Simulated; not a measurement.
# BeSe3: one candidate structure, part 2 of 4

Aim: relax BeSe3 from this start, A15 type (Pm-3n, No. 223), and see where it ends.

DFT PBE, scalar-relativistic, plane waves, PAW. The steps go on from the part before.

## Step 3: Rough relaxation on the coarse mesh

input.yaml reads:

```yaml
crystal:
  lattice:
    - [5.6270168593, 0.0, 0.0]
    - [0.0, 5.6270168593, 0.0]
    - [0.0, 0.0, 5.6270168593]
  atoms:
    - { symbol: Be, position: [0.0, 0.0, 0.0] }
    - { symbol: Be, position: [0.5, 0.5, 0.5] }
    - { symbol: Se, position: [0.0, 0.5, 0.25] }
    - { symbol: Se, position: [0.0, 0.5, 0.75] }
    - { symbol: Se, position: [0.25, 0.0, 0.5] }
    - { symbol: Se, position: [0.75, 0.0, 0.5] }
    - { symbol: Se, position: [0.5, 0.75, 0.0] }
    - { symbol: Se, position: [0.5, 0.25, 0.0] }
basis:
  ecutwfc: 420
kpoints:
  mp_grid: { grid: [4, 4, 4] }
hamiltonian:
  xc: pbe
scf:
  occupations: { method: gaussian, width: 0.1 }
  lower_state_search: "off"
output:
  forces: true
  stress: true
  eigenvalues: true
relax:
  adjacent_minimum: "off"
  f_tol: 0.04
  max_steps: 70
  cell: { stress_tol: 0.4 }
```

Launch:

```bash
$ dft run input.yaml --threads 1 --pin off --max-ram 2560MiB --backend cpu --events-out ev --progress --plain --runs-dir out
```

Log:

```text
Warning: RAYON_NUM_THREADS=1 ignored (pool sized by the plan → 1); use --threads N
Engine: dft, x86_64-unknown-linux-gnu
Pseudopotentials: kind: paw
Pseudopotential: Be, paw, valence charge 2, recommended cutoff 420 eV (normal), Be.paw
Pseudopotential: Se, paw, valence charge 16, recommended cutoff 420 eV (normal), Se.paw
Functional definition: PBE
  parameter kappa = 0.804
  parameter beta = 0.06672455060314922
  exchange = pbe_x(kappa = kappa, mu = beta*pi^2/3)
  correlation = pbe_c(beta = beta)
Crystal: 8 atoms, lattice volume = 178.170 Å³
Basis set: ecut = 420 eV, 3431 PW (Γ), exchange–correlation on 80×80×80 points (8 copies of the dense FFT grid, shifted against one another)
Bands: 60, of which v1, the nominal top of the filled ones, is band 50 counted from 1 (49 counted from 0)
Symmetry: 48 space group operations
Space group: Pm-3n (ITA 223), of the structure as read, at distance tolerance 5.6e-5 Å
k-points: 10 of 64
Non-local potential: Be, projectors of the file, l = 0: 2, l = 1: 2, l = 2: 1
Non-local potential: Se, projectors of the file, l = 0: 2, l = 1: 2, l = 2: 3, l = 3: 1
PAW form: soft (Blöchl's): semilocal exchange-correlation on the pseudo side does not see the compensation charge
PAW one-centre angular grid: Be, 110 points (default); XC on 64 Gauss nodes
PAW one-centre angular grid: Se, 590 points (default); XC on 64 Gauss nodes
Initial density: superposition of atomic densities (neutral atoms: chi_scale 0, normalization atom), corrected by the library's trained network
Initial wavefunctions: pseudopotential atomic-orbital guess
Functional: x = pbe(κ = 0.804, μ = 0.2195149727645171), c = pbe(β = 0.06672455060314922)
SCF iter   1: F=—  HF=-32993.270969 eV  |F-HF|=—  |Δ(HF+E_count)|=         —  Δρ=3.24e-3  dr2=3.66e-2  ethr=1.77e-3  ⟨swp⟩=9.3  Hψ=2220  notcnv=0
preconditioner: auto → Kerker (q_TF=auto, 2.478 Å⁻¹)  [metal: Δε(μ)=0.030 eV  Ē_g=7.804 eV  σ=0.100 eV  W_gap=0.17  n_scr=32 (ndim 8)  ℏωp=17.6 eV  f_vac=0.000  D(μ)=7.64/eV (n_scr^D=80)]
SCF iter   2: F=—  HF=-32993.264827 eV  |F-HF|=—  |Δ(HF+E_count)|=   6.14e-3  Δρ=1.92e-3  dr2=1.46e-2  ethr=3.66e-5  ⟨swp⟩=1.0  Hψ=690  notcnv=0
SCF iter   3: F=—  HF=-32993.261777 eV  |F-HF|=—  |Δ(HF+E_count)|=   3.05e-3  Δρ=3.09e-4  dr2=3.10e-4  ethr=1.46e-5  ⟨swp⟩=2.0  Hψ=687  notcnv=0
SCF iter   4: F=—  HF=-32993.261671 eV  |F-HF|=—  |Δ(HF+E_count)|=   1.06e-4  Δρ=1.84e-4  dr2=6.86e-5  ethr=3.10e-7  ⟨swp⟩=2.0  Hψ=1082  notcnv=0
SCF iter   5: F=—  HF=-32993.261384 eV  |F-HF|=—  |Δ(HF+E_count)|=   2.87e-4  Δρ=3.66e-5  dr2=4.83e-6  ethr=6.86e-8  ⟨swp⟩=2.0  Hψ=747  notcnv=0
SCF iter   6: F=—  HF=-32993.261384 eV  |F-HF|=—  |Δ(HF+E_count)|=   4.38e-7  Δρ=1.39e-5  dr2=7.12e-7  ethr=4.83e-9  ⟨swp⟩=2.1  Hψ=746  notcnv=0
SCF iter   7: F=-32993.261383 eV  HF=-32993.261383 eV  |F-HF|=3.39e-9  |Δ(HF+E_count)|=   1.11e-7  Δρ=2.32e-6  dr2=1.13e-8  ethr=1.00e-10  ⟨swp⟩=6.6  Hψ=2287  notcnv=0
SCF 1 converged in 7 iterations: F = -32993.261383 eV  dr2 = 1.13e-8
relax step   1: F+E_penalty+E_count = -32993.26138345 eV  Δ(F+E_penalty+E_count) = +0.000e0 eV  max|allowed force component| = 1.243e-17 eV/Å  Δτ_max = 0.0000 Å  P = -8.611 GPa  Ω = 178.170 Å³  (7 SCF iters, dr2 threshold 1.00e-7 eV, accepted)
Crystal: 8 atoms, lattice volume = 153.362 Å³
Basis set: ecut = 420 eV, 2969 PW (Γ), exchange–correlation on 80×80×80 points (8 copies of the dense FFT grid, shifted against one another)
Initial density: handed on by an earlier stage of this run
Initial wavefunctions: those handed on with the density
iter 1 solved again at ethr=5.17e-5 eV; its pass at ethr=3.10e-3 eV (dr2=5.17e-2 eV) is discarded
SCF iter   1: F=—  HF=-32994.196274 eV  |F-HF|=—  |Δ(HF+E_count)|=         —  Δρ=3.73e-3  dr2=5.16e-2  ethr=5.17e-5  ⟨swp⟩=1.2  Hψ=2509  notcnv=0
preconditioner: auto → Kerker (q_TF=auto, 2.541 Å⁻¹)  [metal: Δε(μ)=0.047 eV  Ē_g=8.478 eV  σ=0.100 eV  W_gap=0.26  n_scr=32 (ndim 8)  ℏωp=19.0 eV  f_vac=0.000  D(μ)=6.61/eV (n_scr^D=56)]
SCF iter   2: F=—  HF=-32994.188287 eV  |F-HF|=—  |Δ(HF+E_count)|=   7.99e-3  Δρ=2.42e-3  dr2=2.34e-2  ethr=5.16e-5  ⟨swp⟩=1.0  Hψ=600  notcnv=0
SCF iter   3: F=—  HF=-32994.182439 eV  |F-HF|=—  |Δ(HF+E_count)|=   5.85e-3  Δρ=4.54e-4  dr2=5.85e-4  ethr=2.34e-5  ⟨swp⟩=2.0  Hψ=668  notcnv=0
SCF iter   4: F=—  HF=-32994.182119 eV  |F-HF|=—  |Δ(HF+E_count)|=   3.21e-4  Δρ=2.30e-4  dr2=1.07e-4  ethr=5.85e-7  ⟨swp⟩=2.0  Hψ=1099  notcnv=0
SCF iter   5: F=—  HF=-32994.182102 eV  |F-HF|=—  |Δ(HF+E_count)|=   1.63e-5  Δρ=4.46e-5  dr2=1.96e-6  ethr=1.07e-7  ⟨swp⟩=2.0  Hψ=751  notcnv=0
SCF iter   6: F=-32994.182103 eV  HF=-32994.182103 eV  |F-HF|=4.59e-8  |Δ(HF+E_count)|=   1.06e-6  Δρ=8.93e-6  dr2=7.59e-8  ethr=8.00e-10  ⟨swp⟩=5.7  Hψ=2137  notcnv=0
SCF 2 converged in 6 iterations: F = -32994.182103 eV  dr2 = 7.59e-8
relax step   2: F+E_penalty+E_count = -32994.18210329 eV  Δ(F+E_penalty+E_count) = -9.207e-1 eV  max|allowed force component| = 2.636e-17 eV/Å  Δτ_max = 0.0000 Å  P = -2.289 GPa  Ω = 153.362 Å³  energy of the carried Pulay correction = +1.790e-3 eV  (6 SCF iters, dr2 threshold 8.00e-7 eV, accepted)
Crystal: 8 atoms, lattice volume = 146.017 Å³
Basis set: ecut = 420 eV, 2897 PW (Γ), exchange–correlation on 80×80×80 points (8 copies of the dense FFT grid, shifted against one another)
iter 1 solved again at ethr=8.53e-6 eV; its pass at ethr=3.10e-3 eV (dr2=8.53e-3 eV) is discarded
SCF iter   1: F=—  HF=-32994.218255 eV  |F-HF|=—  |Δ(HF+E_count)|=         —  Δρ=1.54e-3  dr2=8.52e-3  ethr=8.53e-6  ⟨swp⟩=1.0  Hψ=2439  notcnv=0
preconditioner: auto → Kerker (q_TF=auto, 2.561 Å⁻¹)  [metal: Δε(μ)=0.070 eV  Ē_g=8.766 eV  σ=0.100 eV  W_gap=0.38  n_scr=32 (ndim 8)  ℏωp=19.4 eV  f_vac=0.000  D(μ)=6.06/eV (n_scr^D=56)]
SCF iter   2: F=—  HF=-32994.216894 eV  |F-HF|=—  |Δ(HF+E_count)|=   1.36e-3  Δρ=1.01e-3  dr2=3.95e-3  ethr=8.52e-6  ⟨swp⟩=1.0  Hψ=600  notcnv=0
SCF iter   3: F=—  HF=-32994.215883 eV  |F-HF|=—  |Δ(HF+E_count)|=   1.01e-3  Δρ=1.88e-4  dr2=8.61e-5  ethr=3.95e-6  ⟨swp⟩=2.0  Hψ=684  notcnv=0
SCF iter   4: F=—  HF=-32994.215845 eV  |F-HF|=—  |Δ(HF+E_count)|=   3.82e-5  Δρ=9.39e-5  dr2=1.54e-5  ethr=8.61e-8  ⟨swp⟩=2.0  Hψ=1099  notcnv=0
iter 5 did not close the SCF: its close was put off for the readings that it lacked (scf_convergence_deferred on its scf_iter line)
SCF iter   5: F=-32994.215841 eV  HF=-32994.215841 eV  |F-HF|=7.83e-8  |Δ(HF+E_count)|=   3.78e-6  Δρ=1.40e-5  dr2=2.81e-7  ethr=1.54e-8  ⟨swp⟩=2.1  Hψ=767  notcnv=0
SCF iter   6: F=-32994.215841 eV  HF=-32994.215841 eV  |F-HF|=1.35e-9  |Δ(HF+E_count)|=   2.12e-8  Δρ=3.41e-6  dr2=1.34e-8  ethr=2.81e-10  ⟨swp⟩=2.1  Hψ=1838  notcnv=0
SCF 3 converged in 6 iterations: F = -32994.215841 eV  dr2 = 1.34e-8
relax step   3: F+E_penalty+E_count = -32994.21584121 eV  Δ(F+E_penalty+E_count) = -3.374e-2 eV  max|allowed force component| = 1.323e-17 eV/Å  Δτ_max = 0.0000 Å  P = +0.987 GPa  Ω = 146.017 Å³  energy of the carried Pulay correction = +2.373e-3 eV  (6 SCF iters, dr2 threshold 8.00e-7 eV, accepted)
Crystal: 8 atoms, lattice volume = 148.154 Å³
Basis set: ecut = 420 eV, 2945 PW (Γ), exchange–correlation on 80×80×80 points (8 copies of the dense FFT grid, shifted against one another)
iter 1 solved again at ethr=8.05e-7 eV; its pass at ethr=3.10e-3 eV (dr2=8.05e-4 eV) is discarded
SCF iter   1: F=—  HF=-32994.222018 eV  |F-HF|=—  |Δ(HF+E_count)|=         —  Δρ=4.70e-4  dr2=8.14e-4  ethr=8.05e-7  ⟨swp⟩=2.0  Hψ=2431  notcnv=0
preconditioner: auto → Kerker (q_TF=auto, 2.555 Å⁻¹)  [metal: Δε(μ)=0.067 eV  Ē_g=8.709 eV  σ=0.100 eV  W_gap=0.36  n_scr=32 (ndim 8)  ℏωp=19.3 eV  f_vac=0.000  D(μ)=5.94/eV (n_scr^D=56)]
SCF iter   2: F=—  HF=-32994.221886 eV  |F-HF|=—  |Δ(HF+E_count)|=   1.32e-4  Δρ=3.10e-4  dr2=3.78e-4  ethr=8.05e-7  ⟨swp⟩=1.0  Hψ=600  notcnv=0
SCF iter   3: F=—  HF=-32994.221782 eV  |F-HF|=—  |Δ(HF+E_count)|=   1.04e-4  Δρ=5.70e-5  dr2=7.14e-6  ethr=3.78e-7  ⟨swp⟩=2.0  Hψ=694  notcnv=0
SCF iter   4: F=—  HF=-32994.221778 eV  |F-HF|=—  |Δ(HF+E_count)|=   3.97e-6  Δρ=2.99e-5  dr2=1.49e-6  ethr=7.14e-9  ⟨swp⟩=2.0  Hψ=1104  notcnv=0
iter 5 did not close the SCF: its close was put off for the readings that it lacked (scf_convergence_deferred on its scf_iter line)
SCF iter   5: F=-32994.221777 eV  HF=-32994.221777 eV  |F-HF|=3.06e-9  |Δ(HF+E_count)|=   3.91e-7  Δρ=4.03e-6  dr2=2.40e-8  ethr=1.49e-9  ⟨swp⟩=2.0  Hψ=778  notcnv=0
SCF iter   6: F=-32994.221777 eV  HF=-32994.221777 eV  |F-HF|=7.28e-11  |Δ(HF+E_count)|=   4.42e-9  Δρ=1.13e-6  dr2=1.88e-9  ethr=2.40e-11  ⟨swp⟩=1.9  Hψ=1576  notcnv=0
SCF 4 converged in 6 iterations: F = -32994.221777 eV  dr2 = 1.88e-9
relax step   4: F+E_penalty+E_count = -32994.22177722 eV  Δ(F+E_penalty+E_count) = -5.936e-3 eV  max|allowed force component| = 2.429e-17 eV/Å  Δτ_max = 0.0000 Å  P = -0.057 GPa  Ω = 148.154 Å³  energy of the carried Pulay correction = +2.201e-3 eV  (6 SCF iters, dr2 threshold 8.00e-7 eV, accepted)
Basis set: ecut = 420 eV, 2945 PW (Γ), exchange–correlation on 72×72×72 points (8 copies of the dense FFT grid, shifted against one another)
Initial wavefunctions: pseudopotential atomic-orbital guess (no wavefunctions were taken with the density)
iter 1 solved again at ethr=9.04e-8 eV; its pass at ethr=3.10e-3 eV (dr2=9.04e-5 eV) is discarded
SCF iter   1: F=—  HF=-32994.219499 eV  |F-HF|=—  |Δ(HF+E_count)|=         —  Δρ=8.15e-5  dr2=1.01e-6  ethr=9.04e-8  ⟨swp⟩=2.0  Hψ=3365  notcnv=0
preconditioner: auto → Kerker (q_TF=auto, 2.555 Å⁻¹)  [metal: Δε(μ)=0.066 eV  Ē_g=8.704 eV  σ=0.100 eV  W_gap=0.36  n_scr=32 (ndim 8)  ℏωp=19.3 eV  f_vac=0.000  D(μ)=6.00/eV (n_scr^D=56)]
SCF iter   2: F=—  HF=-32994.219508 eV  |F-HF|=—  |Δ(HF+E_count)|=   8.48e-6  Δρ=4.67e-5  dr2=6.50e-7  ethr=1.01e-9  ⟨swp⟩=2.2  Hψ=1140  notcnv=0
SCF iter   3: F=—  HF=-32994.219510 eV  |F-HF|=—  |Δ(HF+E_count)|=   2.14e-6  Δρ=1.82e-5  dr2=1.38e-7  ethr=6.50e-10  ⟨swp⟩=2.1  Hψ=781  notcnv=0
iter 4 did not close the SCF: its close was put off for the readings that it lacked (scf_convergence_deferred on its scf_iter line)
SCF iter   4: F=-32994.219510 eV  HF=-32994.219510 eV  |F-HF|=1.63e-9  |Δ(HF+E_count)|=   2.53e-7  Δρ=2.02e-6  dr2=3.59e-9  ethr=1.38e-10  ⟨swp⟩=2.0  Hψ=807  notcnv=0
iter 5 did not close the SCF: its close was put off for the readings that it lacked (scf_convergence_deferred on its scf_iter line)
SCF iter   5: F=-32994.219510 eV  HF=-32994.219510 eV  |F-HF|=1.09e-10  |Δ(HF+E_count)|=  7.06e-10  Δρ=2.31e-7  dr2=1.73e-10  ethr=3.59e-12  ⟨swp⟩=2.0  Hψ=1099  notcnv=0
SCF iter   6: F=-32994.219510 eV  HF=-32994.219510 eV  |F-HF|=1.46e-11  |Δ(HF+E_count)|=  4.37e-11  Δρ=7.40e-8  dr2=1.93e-11  ethr=1.00e-12  ⟨swp⟩=2.0  Hψ=1559  notcnv=0
SCF 5 converged in 6 iterations: F = -32994.219510 eV  dr2 = 1.93e-11
relax step   5: F+E_penalty+E_count = -32994.21951013 eV  Δ(F+E_penalty+E_count) = +2.267e-3 eV  max|allowed force component| = 1.554e-17 eV/Å  Δτ_max = 0.0000 Å  P = -0.058 GPa  Ω = 148.154 Å³  stress off target by 5.82e-2 GPa  SCF on the basis re-selected at this cell (its energy is not comparable with the rows above)  (6 SCF iters)
basis re-selected at this cell: Δ(F+E_penalty+E_count) = +2.267e-3 eV, ΔP = -0.001 GPa vs the last step (what re-selecting the basis moved, of the pressure what is left beyond the Pulay correction that the steps carried, after the strain that the cell walked since its last selection, with what the two solves' SCF thresholds leave and, on support functions, any second-order correction that the steps lacked; it is no measure of the basis error at this ecutwfc). The dense FFT grid was sized anew with the basis: this SCF ran on 36×36×36 points, the steps before it on 40×40×40, so part of this shift can come from that change (see relax.cell in the input reference). This SCF's stress stands 5.82e-2 GPa from its target on what of the cell is left free (relax.cell.stress_tol is 4.00e-1 GPa) and its largest allowed force component is 1.55e-17 eV/Å (relax.f_tol is 4.00e-2 eV/Å): within both
SCF converged after 6 iterations
Free energy (F): -32994.219510 eV
Harris-Foulkes:  -32994.219510 eV  (|F-HF|=1.46e-11)
Internal energy: -32994.189533 eV  (E = F + TS)
E sigma→0 (E₀):  -32994.204522 eV
Entropy (-TS):   -0.029977 eV (-3.747 meV/atom)
Fermi energy:    10.120789 eV
--- Per-component energies (eV) ---
  E_band       = -2130.336152
  E_kinetic    = 734.608569
  E_local      = -13904.984926  (includes V_loc(G=0)·N_el)
  E_nonlocal   = -3558.195395
  E_hartree    = 6959.740087
  E_xc         = -658.443967
  E_vxc        = -622.762538  (∫ρ·V_xc dr)
  E_paw        = -11590.712925  (= ΣΔE_a)
  E_vpaw       = 1301.521984  (= ΣTr[D̂ρ^β])
  E_aug_tail   = -0.003736  (compensation charges beyond the density's cutoff)
  E_ewald      = -10976.197239
  E_smearing   = -0.029977  (= −TS)
  E_closure    = -0.000000  (closes the sum)
  Σ components = -32994.219510   (vs F -32994.219510, Δ=0.00e0)
--- Forces (eV/Å), atoms counted from 1 ---
  atom   1  Be     0.00000000    -0.00000000     0.00000000
  atom   2  Be     0.00000000     0.00000000     0.00000000
  atom   3  Se     0.00000000     0.00000000     0.00000000
  atom   4  Se    -0.00000000    -0.00000000    -0.00000000
  atom   5  Se    -0.00000000     0.00000000    -0.00000000
  atom   6  Se    -0.00000000    -0.00000000     0.00000000
  atom   7  Se    -0.00000000    -0.00000000    -0.00000000
  atom   8  Se     0.00000000     0.00000000    -0.00000000
  max |Σ_I F_I| component: 3.90e-18 eV/Å
--- Stress (GPa, compression-positive) ---
       -0.058219       0.000000      -0.000000
        0.000000      -0.058219       0.000000
       -0.000000       0.000000      -0.058219
  P = ⅓ Tr σ = -0.0582 GPa (-0.582 kbar)
--- Band table (eV; the first three rows and the last of 10) ---
  k-point 0: bands = ["-38.2147", "-38.2138", "-38.2138", "-38.1629", "-38.1629", "-38.1629", "-38.1611", "-38.1611", "-38.1611", "-38.1579", "-38.1579", "-38.1579", "-38.1456", "-38.1456", "-38.1456", "-38.1452", "-38.1452", "-38.1452", "-38.0549", "-38.0533", "-38.0533", "-38.0523", "-38.0523", "-38.0523", "-38.0521", "-38.0516", "-38.0516", "-38.0516", "-38.0492", "-38.0492", "-5.8314", "-3.6030", "-3.6030", "-1.3872", "-1.3872", "-1.3872", "3.8970", "3.8970", "3.9510", "4.6304", "4.6304", "4.6304", "7.8053", "7.8053", "7.8053", "8.0370", "8.0370", "8.0370", "9.7295", "10.1500", "10.1500", "10.1500", "10.4541", "13.5774", "13.5774", "13.5774", "13.8523", "13.8523", "13.8523", "15.5255"]
  k-point 1: bands = ["-38.2143", "-38.2139", "-38.2065", "-38.1699", "-38.1625", "-38.1625", "-38.1611", "-38.1606", "-38.1606", "-38.1585", "-38.1567", "-38.1567", "-38.1475", "-38.1475", "-38.1456", "-38.1454", "-38.1454", "-38.1453", "-38.0544", "-38.0533", "-38.0532", "-38.0529", "-38.0529", "-38.0525", "-38.0522", "-38.0518", "-38.0511", "-38.0511", "-38.0494", "-38.0493", "-5.5865", "-4.0475", "-3.3713", "-1.8743", "-1.3489", "-1.3489", "3.4442", "3.7658", "4.4831", "4.4831", "5.0928", "5.8682", "6.9692", "6.9692", "7.3911", "8.0548", "9.2883", "9.2883", "9.6577", "9.7578", "9.7578", "10.1934", "10.9390", "11.6750", "13.8549", "14.0089", "14.0089", "14.3540", "14.5375", "14.5375"]
  k-point 2: bands = ["-38.2141", "-38.2141", "-38.1882", "-38.1882", "-38.1623", "-38.1623", "-38.1603", "-38.1603", "-38.1598", "-38.1598", "-38.1526", "-38.1526", "-38.1521", "-38.1521", "-38.1454", "-38.1454", "-38.1454", "-38.1454", "-38.0533", "-38.0533", "-38.0532", "-38.0532", "-38.0531", "-38.0531", "-38.0521", "-38.0521", "-38.0508", "-38.0508", "-38.0495", "-38.0495", "-4.9092", "-4.9092", "-2.7267", "-2.7267", "-1.3091", "-1.3091", "3.4716", "3.4716", "4.3081", "4.3081", "6.7870", "6.7870", "6.8498", "6.8498", "8.0734", "8.0734", "8.7498", "8.7498", "8.7997", "8.7997", "10.6876", "10.6876", "11.0251", "11.0251", "13.7351", "13.7351", "14.1994", "14.1994", "15.2579", "15.2579"]
  k-point 9: bands = ["-38.1882", "-38.1882", "-38.1882", "-38.1882", "-38.1882", "-38.1882", "-38.1533", "-38.1533", "-38.1533", "-38.1533", "-38.1526", "-38.1526", "-38.1526", "-38.1526", "-38.1526", "-38.1526", "-38.1514", "-38.1514", "-38.0532", "-38.0532", "-38.0532", "-38.0532", "-38.0532", "-38.0532", "-38.0508", "-38.0508", "-38.0508", "-38.0508", "-38.0508", "-38.0508", "-3.3531", "-3.3531", "-3.3531", "-3.3531", "-3.3531", "-3.3531", "3.4276", "3.4276", "7.3304", "7.3304", "7.3304", "7.3304", "7.3304", "7.3304", "9.1648", "9.1648", "9.1648", "9.1648", "9.1648", "9.1648", "9.5051", "9.5051", "9.5051", "9.5051", "12.9228", "12.9228", "13.3235", "13.3235", "13.3235", "13.3235"]
--- Relaxed structure (4 steps of the walk, 4 accepted, 1 SCFs on fresh bases) ---
  F+E_penalty+E_count = -32994.21951013 eV   max|allowed force component| = 1.554e-17 eV/Å   (the final SCF, on the basis selected at the relaxed cell)
  cell:  # Å, volume = 148.1544 Å³
    - [5.29141132241757, -3.5308715647099323e-34, -2.5679065925163143e-34]
    - [-9.62964972193618e-35, 5.29141132241757, 0.0]
    - [-8.987673073807101e-34, 0.0, 5.29141132241757]
  atoms:
    - { symbol: Be, position: [-1.6872586327922485e-34, 1.5503304196582236e-35, -2.8522068805785498e-36] }
    - { symbol: Be, position: [0.49999999999999994, 0.49999999999999994, 0.49999999999999994] }
    - { symbol: Se, position: [3.431561403196068e-35, 0.49999999999999994, 0.24999999999999997] }
    - { symbol: Se, position: [3.966350193304544e-35, 0.49999999999999994, 0.7499999999999999] }
    - { symbol: Se, position: [0.24999999999999997, 9.442364575352823e-36, 0.49999999999999994] }
    - { symbol: Se, position: [0.7499999999999999, -5.130072883446848e-35, 0.49999999999999994] }
    - { symbol: Se, position: [0.49999999999999994, 0.7499999999999999, 0.0] }
    - { symbol: Se, position: [0.49999999999999994, 0.24999999999999997, -7.130517201446376e-36] }
```

Wall time 62 s (1 thread of Intel Xeon Platinum 8259CL at 2.50GHz (Skylake/Cascade Lake), shared host); peak memory 0.51 GiB.

Step by step:

```csv
step,energy from step 1 (eV/cell),largest force component (eV/Å),pressure (GPa),volume (Å³)
1,0.0000,0.0000,-8.61,178.17
2,-0.9207,0.0000,-2.29,153.36
3,-0.9545,0.0000,0.99,146.02
4,-0.9604,0.0000,-0.06,148.15
5,-0.9581,0.0000,-0.06,148.15
```

Step 1 is the start. Step 5 repeats the geometry before it on a plane-wave basis chosen anew for that cell, so its energy need not be comparable with the rows above.

|  | before | after | change |
| --- | --- | --- | --- |
| a (Å) | 5.627 | 5.291 | -6.0 % |
| b (Å) | 5.627 | 5.291 | -6.0 % |
| c (Å) | 5.627 | 5.291 | -6.0 % |
| volume (Å³/atom) | 22.27 | 18.52 | -16.8 % |
| shortest distance (Å) | 2.814 | 2.646 | -6.0 % |
| space group (0.01 Å) | Pm-3n | Pm-3n | same |

The run keeps the 48 symmetry operations of the start, so it could not have lowered the symmetry.

(Part 2 of 4 ends here.)
